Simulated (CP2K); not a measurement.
# C3H8BO− (SMILES [BH3-]C(=C)OC): PM6

Aim: the vertical ionisation energy of C3H8BO− at PM6, from 2 runs. 

Program for the calculation: CP2K 2026.2.

2 further runs of the same task are left out: 1 that didn't finish, 1 set aside as unsound or not needed.

### Step 1. The system as given

C3H8BO− has 13 atoms, charge -1, and is taken as a singlet. As SMILES, `[BH3-]C(=C)OC`. The coordinates come from a GFN2-xTB relaxation. This is one conformer, not always the lowest.

Bond lengths: B1–C2 1.622 Å, C2–C3 1.333 Å, C2–O4 1.411 Å, O4–C5 1.394 Å, B1–H6 1.226 Å, B1–H7 1.216 Å, B1–H8 1.226 Å, C3–H9 1.087 Å, C3–H10 1.076 Å, C5–H11 1.096 Å, C5–H12 1.095 Å, C5–H13 1.096 Å. Some angles: B1–C2–C3 125.4°, B1–C2–O4 121.5°, C3–C2–O4 113.1°, C2–O4–C5 116.7°, C2–B1–H6 110.2°, C2–B1–H7 109.5°, C2–B1–H8 109.9°, C2–C3–H9 123.0°, C2–C3–H10 120.4°, O4–C5–H11 106.7°.

### Step 2. Energy and forces at PM6

File molecule.xyz:

```xyz
13

B     -0.907440     0.974370     0.417890
C      0.514160     0.194060     0.398150
C      1.574680     0.504350     1.143490
O      0.732500    -0.918690    -0.440790
C     -0.327740    -1.303430    -1.259670
H     -1.806700     0.206360     0.742000
H     -0.856770     1.889830     1.216910
H     -1.151350     1.425350    -0.695910
H      2.508170    -0.051270     1.105230
H      1.535090     1.331510     1.830490
H      0.013830    -2.177120    -1.826710
H     -1.215710    -1.569660    -0.675950
H     -0.612730    -0.505680    -1.955150
```

File run.py:

```python
import numpy as np
from ase.io import read
from ase.calculators.cp2k import CP2K

atoms = read("molecule.xyz")
atoms.set_cell([12.3, 12.1, 11.8])
atoms.center()
inp = """
&FORCE_EVAL
 METHOD QUICKSTEP
 &DFT
  CHARGE -1
  &QS
   METHOD PM6
   EPS_DEFAULT 1.0E-10
   &SE
    &COULOMB
     CUTOFF [angstrom] 50
     RC_RANGE [angstrom] 0
    &END COULOMB
    &EXCHANGE
     CUTOFF [angstrom] 50
     RC_RANGE [angstrom] 0
    &END EXCHANGE
   &END SE
  &END QS
  &POISSON
   PERIODIC NONE
   POISSON_SOLVER ANALYTIC
  &END POISSON
  &SCF
   SCF_GUESS ATOMIC
   EPS_SCF 1.0E-07
   MAX_SCF 150
   ADDED_MOS 4
   &DIAGONALIZATION
    ALGORITHM STANDARD
   &END DIAGONALIZATION
   &MIXING
    METHOD DIRECT_P_MIXING
    ALPHA 0.4
   &END MIXING
  &END SCF
  &PRINT
   &MOMENTS
    PERIODIC F
    REFERENCE COM
    MAX_MOMENT 1
   &END MOMENTS
   &MO ON
    ENERGIES T
    OCCUPATION_NUMBERS T
    NDIGITS 6
    &EACH
     QS_SCF 0
    &END EACH
    ADD_LAST NUMERIC
   &END MO
   &HIRSHFELD OFF
   &END HIRSHFELD
  &END PRINT
 &END DFT
 &SUBSYS
 &END SUBSYS
&END FORCE_EVAL
"""
cp2k = CP2K(command="cp2k.psmp -s", label="job", inp=inp, basis_set=None, basis_set_file=None, potential_file=None, pseudo_potential=None, xc=None, cutoff=None, max_scf=None, charge=None, uks=False,
            force_eval_method=None, print_level="LOW", poisson_solver=None, stress_tensor=False)
atoms.calc = cp2k
print("E / eV:", round(atoms.get_potential_energy(), 6))
forces = atoms.get_forces()
print(np.array2string(forces, precision=5, suppress_small=True))
print("largest force / (eV/A): %.4f" % np.linalg.norm(forces, axis=1).max())
```

Command:

```sh
$ OMP_NUM_THREADS=1 python run.py
```

The log of the run:

```text
E / eV: -824.065211
[[ 0.31229 -0.62041 -0.41649]
 [-1.73806  0.90948  0.01982]
 [ 0.72689 -0.15466  0.23449]
 [ 1.0613   0.35967  0.78857]
 [-1.36697 -0.43481 -1.02389]
 [ 0.77164  0.57851 -0.24152]
 [ 0.05181 -0.59463 -0.4795 ]
 [ 0.24493 -0.36706  0.88259]
 [-0.37134  0.31949  0.08102]
 [ 0.12162 -0.16145 -0.09433]
 [ 0.18787  0.04685  0.13151]
 [-0.0466  -0.01329  0.14499]
 [ 0.04462  0.13232 -0.02727]]
largest force / (eV/A): 1.9617
```

job.out:

```text
CP2K| version string:                                       CP2K version 2026.2
 CP2K| Input file name                                                   job.inp

 GLOBAL| Basis set file name                                           BASIS_SET
 GLOBAL| Potential file name                                           POTENTIAL
 GLOBAL| Coordinate file name                                      __STD_INPUT__
 GLOBAL| Method name                                                        CP2K
 GLOBAL| Project name                                                        job
 GLOBAL| Run type                                                   ENERGY_FORCE
 GLOBAL| FFT library                                                       FFTW3
 GLOBAL| Diagonalization library                                       ScaLAPACK
 GLOBAL| Global print level                                                  LOW
 GLOBAL| Total number of message passing processes                             1
 GLOBAL| Number of threads for this process                                    1
 GLOBAL| CPU model name                                                  UNKNOWN

 GENERATE|  Preliminary Number of Bonds generated:                             0
 GENERATE|  Achieved consistency in connectivity generation.

 *** WARNING in qs_kind_types.F:2264 :: Information provided in the input ***
 *** file regarding BASIS for KIND <B> will be ignored!                   ***

 *** WARNING in qs_kind_types.F:2264 :: Information provided in the input ***
 *** file regarding BASIS for KIND <C> will be ignored!                   ***

 *** WARNING in qs_kind_types.F:2264 :: Information provided in the input ***
 *** file regarding BASIS for KIND <O> will be ignored!                   ***

 *** WARNING in qs_kind_types.F:2264 :: Information provided in the input ***
 *** file regarding BASIS for KIND <H> will be ignored!                   ***

                                   2008 - 2015

 SEMIEMPIRICAL|                             Coulomb Integral cutoff/taper values
 SEMIEMPIRICAL| Cutoff [a.u.]                                             94.486
 SEMIEMPIRICAL| Taper  [a.u.]                                             94.486
 SEMIEMPIRICAL| Range  [a.u.]                                              0.000

 SEMIEMPIRICAL|                            Exchange Integral cutoff/taper values
 SEMIEMPIRICAL| Cutoff [a.u.]                                             94.486
 SEMIEMPIRICAL| Taper  [a.u.]                                             94.486
 SEMIEMPIRICAL| Range  [a.u.]                                              0.000

 TOTAL NUMBERS AND MAXIMUM NUMBERS

  Total number of            - Atomic kinds:                                   4
                             - Atoms:                                         13
                             - Shell sets:                                    18
                             - Shells:                                        18
                             - Primitive Cartesian functions:                108
                             - Cartesian basis functions:                     28
                             - Spherical basis functions:                     28

  Maximum angular momentum of the orbital basis functions:                     1

 SCF PARAMETERS         Density guess:                                    ATOMIC
                        --------------------------------------------------------
                        max_scf:                                             150
                        max_scf_history:                                       0
                        max_diis:                                              4
                        --------------------------------------------------------
                        eps_scf:                                        1.00E-07
                        eps_scf_history:                                0.00E+00
                        eps_diis:                                       1.00E-01
                        eps_eigval:                                     1.00E-05
                        --------------------------------------------------------
                        level_shift [a.u.]:                             0.000000
                        added MOs                                         4    0
                        --------------------------------------------------------
                        Mixing method:                           DIRECT_P_MIXING
                        --------------------------------------------------------
                        No outer SCF

 Extrapolation method: initial_guess

 Number of electrons:                                                         30
 Number of occupied orbitals:                                                 15
 Number of molecular orbitals:                                                19

 Number of orbital functions:                                                 28
 Number of independent orbital functions:                                     28

 SCF WAVEFUNCTION OPTIMIZATION

  Step     Update method      Time    Convergence         Total energy    Change
  ------------------------------------------------------------------------------
     1 P_Mix/Diag. 0.40E+00    0.0     0.75781355       -22.4591898753 -2.25E+01
     2 P_Mix/Diag. 0.40E+00    0.0     0.46661979       -24.9968298933 -2.54E+00
     3 P_Mix/Diag. 0.40E+00    0.0     0.28491781       -26.8900403831 -1.89E+00
     4 P_Mix/Diag. 0.40E+00    0.0     0.17340614       -28.1632653427 -1.27E+00
     5 P_Mix/Diag. 0.40E+00    0.0     0.10531727       -28.9783770061 -8.15E-01
     6 P_Mix/Diag. 0.40E+00    0.0     0.06382012       -29.4868182612 -5.08E-01
     7 DIIS/Diag.  0.70E-02    0.0     0.13854246       -29.7994323369 -3.13E-01
     8 P_Mix/Diag. 0.40E+00    0.0     0.00238358       -30.2838195146 -4.84E-01
     9 DIIS/Diag.  0.27E-03    0.0     0.00327282       -30.2838246206 -5.11E-06
    10 DIIS/Diag.  0.43E-03    0.0     0.00126734       -30.2838378833 -1.33E-05
    11 DIIS/Diag.  0.58E-03    0.0     0.00085136       -30.2838363688  1.51E-06
    12 DIIS/Diag.  0.72E-03    0.0     0.00032655       -30.2838340884  2.28E-06
    13 DIIS/Diag.  0.67E-03    0.0     0.00374412       -30.2838350443 -9.56E-07
    14 DIIS/Diag.  0.44E-04    0.0     0.00023662       -30.2838405771 -5.53E-06
    15 DIIS/Diag.  0.38E-05    0.0     0.00001532       -30.2838406073 -3.02E-08
    16 DIIS/Diag.  0.88E-06    0.0     0.00000378       -30.2838406078 -4.79E-10
    17 DIIS/Diag.  0.35E-06    0.0     0.00000123       -30.2838406078 -2.61E-11
    18 DIIS/Diag.  0.80E-07    0.0     0.00000015       -30.2838406078 -3.03E-12
    19 DIIS/Diag.  0.78E-07    0.0     0.00000013       -30.2838406078 -7.11E-14
    20 DIIS/Diag.  0.56E-07    0.0     0.00000010       -30.2838406078  7.11E-15

  *** SCF run converged in    20 steps ***

  Core-core repulsion energy [eV]:                           2170.09483015700425
  Core Hamiltonian energy [eV]:                             -1331.29813670533690
  Two-electron integral energy [eV]:                        -3325.72380976173963
  Electronic energy [eV]:                                   -2994.16004158620672

  Total energy [eV]:                                         -824.06521142920246

  Atomic reference energy [eV]:                               821.01786155841705
  Heat of formation [kcal/mol]:                               -70.27356302353932

 MO| EIGENVALUES AND OCCUPATION NUMBERS
 MO|
 MO|  Index      Eigenvalue [a.u.]        Eigenvalue [eV]             Occupation
 MO|      1              -0.942573             -25.648708               2.000000
 MO|      2              -0.810550             -22.056191               2.000000
 MO|      3              -0.728060             -19.811517               2.000000
 MO|      4              -0.572016             -15.565349               2.000000
 MO|      5              -0.496101             -13.499585               2.000000
 MO|      6              -0.425616             -11.581598               2.000000
 MO|      7              -0.420355             -11.438448               2.000000
 MO|      8              -0.397398             -10.813747               2.000000
 MO|      9              -0.325377              -8.853954               2.000000
 MO|     10              -0.304629              -8.289369               2.000000
 MO|     11              -0.273329              -7.437650               2.000000
 MO|     12              -0.217412              -5.916094               2.000000
 MO|     13              -0.213194              -5.801313               2.000000
 MO|     14              -0.202445              -5.508801               2.000000
 MO|     15              -0.150704              -4.100860               2.000000
 MO|     16               0.250289               6.810708               0.000000
 MO|     17               0.250413               6.814087               0.000000
 MO|     18               0.295688               8.046067               0.000000
 MO|     19               0.326530               8.885341               0.000000
 MO| Sum:                                                              30.000000
 MO| E(Fermi):           -0.150704 a.u.         -4.100860 eV
 MO| Band gap:            0.400993 a.u.         10.911568 eV

 SE_DIPOLE| Dipole type                                             non-periodic
 SE_DIPOLE| Moment [a.u.]          -0.55979417       1.64983494       1.15027150
 SE_DIPOLE| Moment [Debye]         -1.42285472       4.19346173       2.92369825
 SE_DIPOLE| Derivative [a.u.]       0.00000000       0.00000000       0.00000000

 ENERGY| Total FORCE_EVAL ( QS ) energy [hartree]            -30.283840607784967

 -------------------------------------------------------------------------------
 -                                                                             -
 -                                T I M I N G                                  -
 -                                                                             -
 -------------------------------------------------------------------------------
 SUBROUTINE                       CALLS  ASD         SELF TIME        TOTAL TIME
                                MAXIMUM       AVERAGE  MAXIMUM  AVERAGE  MAXIMUM
 CP2K                                 1  1.0    0.039    0.039    0.076    0.076
 qs_forces                            1  2.0    0.000    0.000    0.028    0.028
 qs_energies                          1  3.0    0.000    0.000    0.025    0.025
 scf_env_do_scf                       1  4.0    0.000    0.000    0.024    0.024
 scf_env_do_scf_inner_loop           20  5.0    0.001    0.001    0.024    0.024
 qs_scf_new_mos                      20  6.0    0.000    0.000    0.016    0.016
 calculate_dm_sparse                 20  7.0    0.000    0.000    0.009    0.009
 cp_dbcsr_plus_fm_fm_t               20  8.0    0.000    0.000    0.009    0.009
 dbcsr_multiply_generic              20  9.0    0.000    0.000    0.007    0.007
 rebuild_ks_matrix                   21  6.9    0.000    0.000    0.006    0.006
 build_se_fock_matrix                21  7.9    0.000    0.000    0.006    0.006
 qs_ks_update_qs_env                 20  6.0    0.000    0.000    0.006    0.006
 read_input                           1  2.0    0.004    0.004    0.006    0.006
 build_fock_matrix_coulomb           21  8.9    0.002    0.002    0.004    0.004
 make_m2s                            40 10.0    0.000    0.000    0.004    0.004
 -------------------------------------------------------------------------------

 -------------------------------------------------------------------------------
```

It took 0.74 s on 1 thread of Arm Neoverse V2, shared host.

[end of part 1 of 2]
